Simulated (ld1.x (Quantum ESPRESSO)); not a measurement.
**Pseudopotential generation for arsenic: ultrasoft, PBE**

Do these settings give a usable potential? It is generated, then checked for transferability, scattering, ghosts and hardness.

Method: ld1.x (Quantum ESPRESSO) 7.5, PBE, scalar-relativistic.

**1. Settings**

Typed settings, in words:

```json
{
  "element": "arsenic (As, Z = 33)",
  "type": "ultrasoft",
  "frozen core": "[Ar]",
  "valence charge": "15",
  "reference configuration": "3d10 4s2 4p3",
  "partial waves": "4s (bound): rcut 1.45, rcutus 1.65 bohr; 4s channel at 0.7 Ry: rcut 1.45, rcutus 1.65 bohr; 4p (bound): rcut 1.45, rcutus 1.60 bohr; 4p channel at 1.15 Ry: rcut 1.45, rcutus 1.60 bohr; 3d (bound): rcut 0.75, rcutus 1.00 bohr; 3d channel at -0.7 Ry: rcut 0.75, rcutus 1.00 bohr",
  "local potential": "all-electron potential smoothed inside 0.80 bohr (lloc = -2)",
  "core correction": "Bessel-smoothed model core, default radius (core density twice the valence density)",
  "augmentation charge": "built from norm-conserving waves at rcut, not smoothed further"
}
```

An earlier all-electron run gives the scale for the radii.

All-electron outer shells of the reference configuration (PBE, scalar-relativistic, ld1.x):

| shell | level (eV) | outermost node (bohr) | outermost maximum (bohr) |
| --- | --- | --- | --- |
| 3s | -190.31 | 0.25 | 0.52 |
| 3p | -133.68 | 0.22 | 0.52 |
| 3d | -40.65 | – | 0.47 |
| 4s | -14.49 | 0.73 | 1.61 |
| 4p | -5.19 | 0.78 | 2.00 |

**2. The generation run**

The input, As.in:

```
 &input
   title='As', zed=33., rel=1, dft='PBE', iswitch=3,
   config='[Ar] 3d10 4s2 4p3',
   nld=3, rlderiv=1.80, eminld=-5.0, emaxld=5.0, deld=0.02
 /
 &inputp
   pseudotype=3, tm=.true., lloc=-2, rcloc=0.80,
   nlcc=.true., new_core_ps=.true.,
   file_pseudopw='As.UPF', file_wfcaegen='ae.wfc', file_wfcncgen='nc.wfc', file_beta='beta', file_chi='chi', file_wfcusgen='us.wfc'
 /
6
4S  1  0   2.00   0.00  1.45  1.65  0.0
4S  1  0   0.00   0.70  1.45  1.65  0.0
4P  2  1   3.00   0.00  1.45  1.60  0.0
4P  2  1   0.00   1.15  1.45  1.60  0.0
3D  3  2  10.00   0.00  0.75  1.00  0.0
3D  3  2   0.00  -0.70  0.75  1.00  0.0
 &test
   configts(1)='3d10 4s2 4p3'
 /
```

Command:

```console
$ ld1.x < As.in > As.out
```

Output in As.out (without the banner and most projector matrices):

```text
     Program LD1 v.7.5
     --------------------------- All-electron run ----------------------------

     As
     scalar relativistic calculation

     atomic number is 33.00
     dft =PBE   lsd =0 sic =0 latt =0  beta=0.20 tr2=1.0E-14
     Exchange-correlation= PBE
                           (   1   4   3   4   0   0   0)
     mesh =1209 r(mesh) =  99.83237 a.u. xmin = -7.00 dx = 0.01250
     1 Ry =  13.60569312 eV, c = 137.03599908

     n l     nl                  e(Ry)          e(Ha)          e(eV)
     1 0     1S 1( 2.00)      -861.3695      -430.6848    -11719.5295
     2 0     2S 1( 2.00)      -109.2749       -54.6374     -1486.7602
     2 1     2P 1( 6.00)       -95.8167       -47.9084     -1303.6530
     3 0     3S 1( 2.00)       -13.9872        -6.9936      -190.3057
     3 1     3P 1( 6.00)        -9.8251        -4.9126      -133.6776
     3 2     3D 1(10.00)        -2.9874        -1.4937       -40.6457
     4 0     4S 1( 2.00)        -1.0653        -0.5326       -14.4939
     4 1     4P 1( 3.00)        -0.3818        -0.1909        -5.1949

     final scf error:  5.2E-15 reached in  40 iterations

     Etot =   -4521.616832 Ry,   -2260.808416 Ha,  -61519.731037 eV

     Ekin =    4608.673546 Ry,    2304.336773 Ha,   62704.197967 eV
     Encl =  -10898.739009 Ry,   -5449.369505 Ha, -148284.898385 eV
     Eh   =    1935.664236 Ry,     967.832118 Ha,   26336.053587 eV
     Exc  =    -167.215605 Ry,     -83.607802 Ha,   -2275.084206 eV

     normalization and overlap integrals

     s(1S/1S) =  1.000000  <r> =   0.0455  <r2> =    0.0028  r(max) =   0.0296
     s(2S/2S) =  1.000000  <r> =   0.2028  <r2> =    0.0485  r(max) =   0.1701
     s(2P/2P) =  1.000000  <r> =   0.1772  <r2> =    0.0385  r(max) =   0.1358
     s(3S/3S) =  1.000000  <r> =   0.5983  <r2> =    0.4125  r(max) =   0.5239
     s(3P/3P) =  1.000000  <r> =   0.6172  <r2> =    0.4477  r(max) =   0.5239
     s(3D/3D) =  1.000000  <r> =   0.6783  <r2> =    0.5823  r(max) =   0.4740
     s(4S/4S) =  1.000000  <r> =   1.9394  <r2> =    4.3371  r(max) =   1.6136
     s(4P/4P) =  1.000000  <r> =   2.5548  <r2> =    7.7624  r(max) =   1.9957

     ------------------------ End of All-electron run ------------------------

     --------------------- Generating US pseudopotential ---------------------

      Generating local potential from pseudized AE potential:
      Matching radius rcloc =   0.8000
      Enforcing V''(0)=0 (lloc=-2)

      Local pseudo, rcloc= 0.801 Estimated cut-off energy=    48.65 Ry

      Computing core charge for nlcc:

       r > 0.28 : true rho core
      Core charge pseudized with two Bessel functions
      Integrated core pseudo-charge :  15.13

      Wfc   4S  rcut= 1.460  Using Troullier-Martins method
      Wfc-us  4S rcutus= 1.654  Estimated cut-off energy=    16.36 Ry

      Wfc   4S  rcut= 1.460  Using Troullier-Martins method
      Wfc-us  4S rcutus= 1.654  Estimated cut-off energy=    19.46 Ry

      Wfc   4P  rcut= 1.460  Using Troullier-Martins method
      Wfc-us  4P rcutus= 1.614  Estimated cut-off energy=    27.64 Ry

      Wfc   4P  rcut= 1.460  Using Troullier-Martins method
      Wfc-us  4P rcutus= 1.614  Estimated cut-off energy=    29.77 Ry

      Wfc   3D  rcut= 0.743  Using Troullier-Martins method
      Wfc-us  3D rcutus= 1.003  Estimated cut-off energy=   116.47 Ry

      Wfc   3D  rcut= 0.743  Using Troullier-Martins method
      Wfc-us  3D rcutus= 1.003  Estimated cut-off energy=   152.51 Ry

     ------------------- End of pseudopotential generation -------------------

     [... the all-electron block is printed once more ...]


     Computing logarithmic derivative in   1.79456
     Computing logarithmic derivative in   1.79456
     Computing the partial wave expansion
     R is outside the sphere for l=    0 j= 0.00
     R is outside the sphere for l=    0 j= 0.00
     R is outside the sphere for l=    1 j= 0.00
     R is outside the sphere for l=    1 j= 0.00
     R is outside the sphere for l=    2 j= 0.00
     R is outside the sphere for l=    2 j= 0.00

     ---------------------- Testing the pseudopotential ----------------------

     As
     scalar relativistic calculation

     atomic number is 33.00   valence charge is 15.00
     dft =PBE   lsd =0 sic =0 latt =0  beta=0.20 tr2=1.0E-14
     mesh =1209 r(mesh) =  99.83237 xmin = -7.00 dx = 0.01250

     n l     nl             e AE (Ry)        e PS (Ry)    De AE-PS (Ry)
     3 2     3D   1(10.00)       -2.98741       -2.98742        0.00002
     1 0     4S   1( 2.00)       -1.06528       -1.06529        0.00001
     2 1     4P   1( 3.00)       -0.38182       -0.38182        0.00000

     eps = 7.6E-15  iter =  5

     Etot =   -4521.616832 Ry,   -2260.808416 Ha,  -61519.731037 eV
     Etotps =  -295.381352 Ry,    -147.690676 Ha,   -4018.868030 eV

     Ekin =     103.006724 Ry,      51.503362 Ha,    1401.477871 eV
     Encl =    -548.468562 Ry,    -274.234281 Ha,   -7462.294949 eV
     Ehrt =     195.725096 Ry,      97.862548 Ha,    2662.975599 eV
     Ecxc =    -107.405620 Ry,     -53.702810 Ha,   -1461.327905 eV
     (Ecc =     -70.775981 Ry,     -35.387990 Ha,    -962.956273 eV)
     Epseu=      61.761010 Ry,      30.880505 Ha,     840.301353 eV

     ---------------------- End of pseudopotential test ----------------------
```

It took 3.4 s on 1 thread of Intel Xeon Platinum 8488C, shared host. (Generation and the later configuration tests together.)

All-electron and pseudo partial waves u(r) = r·R(r), from the program's wave files:

| r (bohr) | 4p AE | 4p PS |
| --- | --- | --- |
| 0.082 | 0.1590 | 0.0027 |
| 0.165 | 0.1061 | 0.0110 |
| 0.248 | -0.0686 | 0.0247 |
| 0.330 | -0.2096 | 0.0435 |
| 0.413 | -0.2754 | 0.0676 |
| 0.495 | -0.2710 | 0.0960 |
| 0.578 | -0.2176 | 0.1292 |
| 0.660 | -0.1366 | 0.1658 |
| 0.742 | -0.0424 | 0.2056 |
| 0.825 | 0.0564 | 0.2486 |
| 0.908 | 0.1522 | 0.2935 |
| 0.990 | 0.2402 | 0.3389 |
| 1.072 | 0.3197 | 0.3845 |
| 1.155 | 0.3909 | 0.4299 |
| 1.238 | 0.4524 | 0.4736 |
| 1.320 | 0.5042 | 0.5141 |
| 1.402 | 0.5475 | 0.5512 |
| 1.485 | 0.5834 | 0.5843 |
| 1.568 | 0.6121 | 0.6121 |
| 1.650 | 0.6338 | 0.6338 |
| 1.733 | 0.6499 | 0.6499 |
| 1.815 | 0.6606 | 0.6606 |
| 1.898 | 0.6668 | 0.6668 |
| 1.980 | 0.6688 | 0.6688 |
| 2.062 | 0.6674 | 0.6674 |
| 2.145 | 0.6629 | 0.6629 |

**3. Testing the new file in other configurations**

The input, As.test.in:

```
 &input
   title='As', zed=33., rel=1, dft='PBE', iswitch=2,
   config='[Ar] 3d10 4s2 4p3'
 /
 &test
   file_pseudo='As.UPF', nconf=8,
   configts(1)='3d10 4s2 4p3',
   configts(2)='3d10 4s2 4p2',
   configts(3)='3d10 4s2 4p1',
   configts(4)='3d10 4s2 4p0',
   configts(5)='3d9 4s2 4p4',
   configts(6)='3d10 4s0 4p5',
   configts(7)='3d9 4s2 4p3',
   configts(8)='3d10 4s2 4p2.5'
 /
```

Command:

```console
$ ld1.x < As.test.in > As.test.out
```

As.test.out, the pseudopotential blocks:

```text
     ---------------------- Testing the pseudopotential ----------------------

     As
     scalar relativistic calculation

     atomic number is 33.00   valence charge is 15.00
     dft =PBE   lsd =0 sic =0 latt =0  beta=0.20 tr2=1.0E-14
     mesh =1209 r(mesh) =  99.83237 xmin = -7.00 dx = 0.01250

     n l     nl             e AE (Ry)        e PS (Ry)    De AE-PS (Ry)
     3 2     3D   1(10.00)       -2.98741       -2.98742        0.00002
     1 0     4S   1( 2.00)       -1.06528       -1.06529        0.00001
     2 1     4P   1( 3.00)       -0.38182       -0.38182        0.00000

     eps = 7.6E-15  iter =  5

     Etot =   -4521.616832 Ry,   -2260.808416 Ha,  -61519.731037 eV
     Etotps =  -295.381352 Ry,    -147.690676 Ha,   -4018.868030 eV

     Ekin =     103.006724 Ry,      51.503362 Ha,    1401.477871 eV
     Encl =    -548.468562 Ry,    -274.234281 Ha,   -7462.294949 eV
     Ehrt =     195.725096 Ry,      97.862548 Ha,    2662.975599 eV
     Ecxc =    -107.405620 Ry,     -53.702810 Ha,   -1461.327905 eV
     (Ecc =     -70.775981 Ry,     -35.387990 Ha,    -962.956273 eV)
     Epseu=      61.761010 Ry,      30.880505 Ha,     840.301353 eV

     ---------------------- End of pseudopotential test ----------------------

     ---------------------- Testing the pseudopotential ----------------------

     As
     [...]
     n l     nl             e AE (Ry)        e PS (Ry)    De AE-PS (Ry)
     3 2     3D   1(10.00)       -3.70427       -3.70113       -0.00313
     1 0     4S   1( 2.00)       -1.71657       -1.71661        0.00005
     2 1     4P   1( 2.00)       -0.98044       -0.98045        0.00002

     eps = 7.7E-15  iter =  9

     Etot =   -4520.944389 Ry,   -2260.472195 Ha,  -61510.581986 eV
     Etotps =  -294.708810 Ry,    -147.354405 Ha,   -4009.717636 eV
     dEtot_ae =       0.672443 Ry
     dEtot_ps =       0.672542 Ry,   Delta E=      -0.000099 Ry

     [...]
     ---------------------- End of pseudopotential test ----------------------

     ---------------------- Testing the pseudopotential ----------------------

     As
     [...]
     n l     nl             e AE (Ry)        e PS (Ry)    De AE-PS (Ry)
     3 2     3D   1(10.00)       -4.55237       -4.54314       -0.00923  !
     1 0     4S   1( 2.00)       -2.45831       -2.45860        0.00029
     2 1     4P   1( 1.00)       -1.66610       -1.66627        0.00017

     eps = 2.1E-15  iter = 10

     Etot =   -4519.627442 Ry,   -2259.813721 Ha,  -61492.664003 eV
     Etotps =  -293.391598 Ry,    -146.695799 Ha,   -3991.796043 eV
     dEtot_ae =       1.989390 Ry
     dEtot_ps =       1.989754 Ry,   Delta E=      -0.000364 Ry

     [...]
     ---------------------- End of pseudopotential test ----------------------

     ---------------------- Testing the pseudopotential ----------------------

     As
     [...]
     n l     nl             e AE (Ry)        e PS (Ry)    De AE-PS (Ry)
     3 2     3D   1(10.00)       -5.50623       -5.48759       -0.01864  !
     1 0     4S   1( 2.00)       -3.26556       -3.26649        0.00093
     2 1     4P   1( 0.00)       -2.41608       -2.41674        0.00067

     eps = 7.2E-17  iter = 12

     Etot =   -4517.591313 Ry,   -2258.795657 Ha,  -61464.961066 eV
     Etotps =  -291.354797 Ry,    -145.677398 Ha,   -3964.083955 eV
     dEtot_ae =       4.025519 Ry
     dEtot_ps =       4.026555 Ry,   Delta E=      -0.001037 Ry

     [...]
     ---------------------- End of pseudopotential test ----------------------
```

4 tests gave no usable energy difference (3d9 4s2 4p4; 3d10 4s0 4p5; 3d9 4s2 4p3; 3d10 4s2 4p2.5); the test run stopped with "negative rho".

The tests as a table, with energies relative to 3d10 4s2 4p3.

| valence configuration | charge | ΔE all-electron (eV) | error AE − PS (meV) |
| --- | --- | --- | --- |
| 3d10 4s2 4p2 | +1 | 9.149 | -1.3 |
| 3d10 4s2 4p1 | +2 | 27.067 | -5.0 |
| 3d10 4s2 4p0 | +3 | 54.770 | -14 |

**4. Logarithmic derivatives**

Taken from the files of the generation run. The phase is arctan(r·u′/u) with u = r·R, unwrapped, with energies in Ry. A pole is an energy at which the radial function vanishes at the test radius. The pseudo phase is shifted by a multiple of π to meet the all-electron one at the reference energy. Levels narrower than the energy grid can be missing from the poles. The last column is the largest difference on the grid between −1 and +1 Ry.

```tsv
channel	radius (bohr)	reference (Ry)	poles AE	poles PS	window around the reference with phases within 0.05 rad (Ry)	largest difference near zero (rad)
s	1.79	-1.07	2.99	-3.67, 3.01	above -3.7	0.000
p	1.79	-0.38	4.77	4.88	the whole range	0.000
d	1.79	-2.99	-2.85	-2.85	the whole range	0.000
```

Phases (rad) along the scan:

| E (Ry) | p AE | p PS | d AE | d PS |
| --- | --- | --- | --- | --- |
| -5.00 | 1.285 | 1.283 | 1.307 | 1.307 |
| -4.48 | 1.264 | 1.262 | 1.282 | 1.282 |
| -3.96 | 1.238 | 1.236 | 1.240 | 1.240 |
| -3.44 | 1.205 | 1.203 | 1.106 | 1.106 |
| -2.92 | 1.161 | 1.160 | -1.459 | -1.459 |
| -2.40 | 1.102 | 1.101 | -1.767 | -1.766 |
| -1.88 | 1.017 | 1.016 | -1.833 | -1.833 |
| -1.36 | 0.885 | 0.884 | -1.880 | -1.880 |
| -0.84 | 0.661 | 0.661 | -1.926 | -1.926 |
| -0.32 | 0.266 | 0.266 | -1.981 | -1.981 |
| 0.20 | -0.305 | -0.305 | -2.052 | -2.052 |
| 0.72 | -0.793 | -0.793 | -2.155 | -2.155 |
| 1.24 | -1.081 | -1.081 | -2.314 | -2.314 |
| 1.76 | -1.247 | -1.246 | -2.583 | -2.583 |
| 2.28 | -1.351 | -1.350 | -3.032 | -3.033 |
| 2.80 | -1.422 | -1.420 | -3.587 | -3.588 |
| 3.32 | -1.474 | -1.472 | -4.003 | -4.003 |
| 3.84 | -1.515 | -1.511 | -4.247 | -4.247 |
| 4.36 | -1.548 | -1.544 | -4.393 | -4.393 |
| 4.88 | -1.577 | -1.571 | -4.487 | -4.487 |

**5. Cutoff and ghost test in a Bessel basis**

A separate test, outside the generator: the pseudo-atom's Hamiltonian at the reference potential is diagonalised in spherical Bessel functions j_l(qr) that vanish at 20 bohr, with q² up to the cutoff.

All-electron valence levels (Ry): 4s -1.0653, 4p -0.3818, 3d -2.9874. The lowest levels of each channel (Ry) by cutoff; the last column sums, over occupied levels, occupation times the distance from the level at 400 Ry. A positive value at high cutoff is not a bound level.

| cutoff (Ry) | s #1 | s #2 | p #1 | d #1 | f #1 | Σ f·Δε (mRy) |
| --- | --- | --- | --- | --- | --- | --- |
| 8 | -1.0568 | -0.0340 | -0.3800 | 0.0581 | 0.1127 | 30477.3 |
| 15 | -1.0648 | -0.0347 | -0.3810 | 0.0509 | 0.1127 | 30386.6 |
| 25 | -1.0652 | -0.0347 | -0.3818 | -0.2511 | 0.1127 | 27363.9 |
| 40 | -2.3286 | -1.0653 | -0.3818 | -1.6498 | 0.1127 | 13376.7 |
| 55 | -3.5557 | -1.0653 | -0.3818 | -2.5271 | 0.1127 | 4603.8 |
| 80 | -3.8021 | -1.0653 | -0.3818 | -2.9322 | 0.1127 | 551.9 |
| 110 | -3.8155 | -1.0653 | -0.3819 | -2.9853 | 0.1127 | 21.7 |
| 160 | -3.8189 | -1.0653 | -0.3819 | -2.9868 | 0.1127 | 6.3 |
| 230 | -3.8199 | -1.0653 | -0.3819 | -2.9873 | 0.1127 | 1.4 |
| 260 | -3.8199 | -1.0653 | -0.3819 | -2.9874 | 0.1127 | 0.6 |
| 350 | -3.8199 | -1.0653 | -0.3819 | -2.9874 | 0.1127 | 0.1 |
| 400 | -3.8199 | -1.0653 | -0.3819 | -2.9874 | 0.1127 | 0.0 |

The sum stays within 10 mRy from 160 Ry and within 1 mRy from 260 Ry. The sum leaves out empty levels, which can need more. Ghost test: ghost state, bound below the all-electron valence or empty levels of the same l: s at -52.0 eV.

**6. Outcome**

| quantity | value |
| --- | --- |
| cutoffs for 10 and 1 mRy, occupied levels | 160 Ry and 260 Ry |
| bound ghosts | s at -51.97 eV |
| largest test error (AE − PS) | -14 meV, for 3d10 4s2 4p0 (4 tests unsolved) |
| largest phase difference near zero energy, channels read | 0.000 rad |
| lowest eigenvalue of the overlap (Bessel basis) | 0.130 (p) |

A bound ghost (s) makes it unfit for use: electrons can fall into a state that the atom doesn't have. By total energies transferability is good where solved: the largest error is 14 meV on 54.8 eV, for 3d10 4s2 4p0. Atomic tests can pass in spite of a ghost, since they solve only for the levels asked. The test run broke off, so later configurations gave nothing; the verdict rests on few tests. It counts as very hard, with 160 Ry needed at the looser tolerance. The slowest occupied level is 3d: taken alone it needs 160 Ry to come within 1 mRy, against 15 Ry for 4s. Near zero energy the phases of the channels with partial waves agree within 0.001 rad. The pseudo curves have a pole with no partner nearby in the atom's: s at -3.67 Ry.
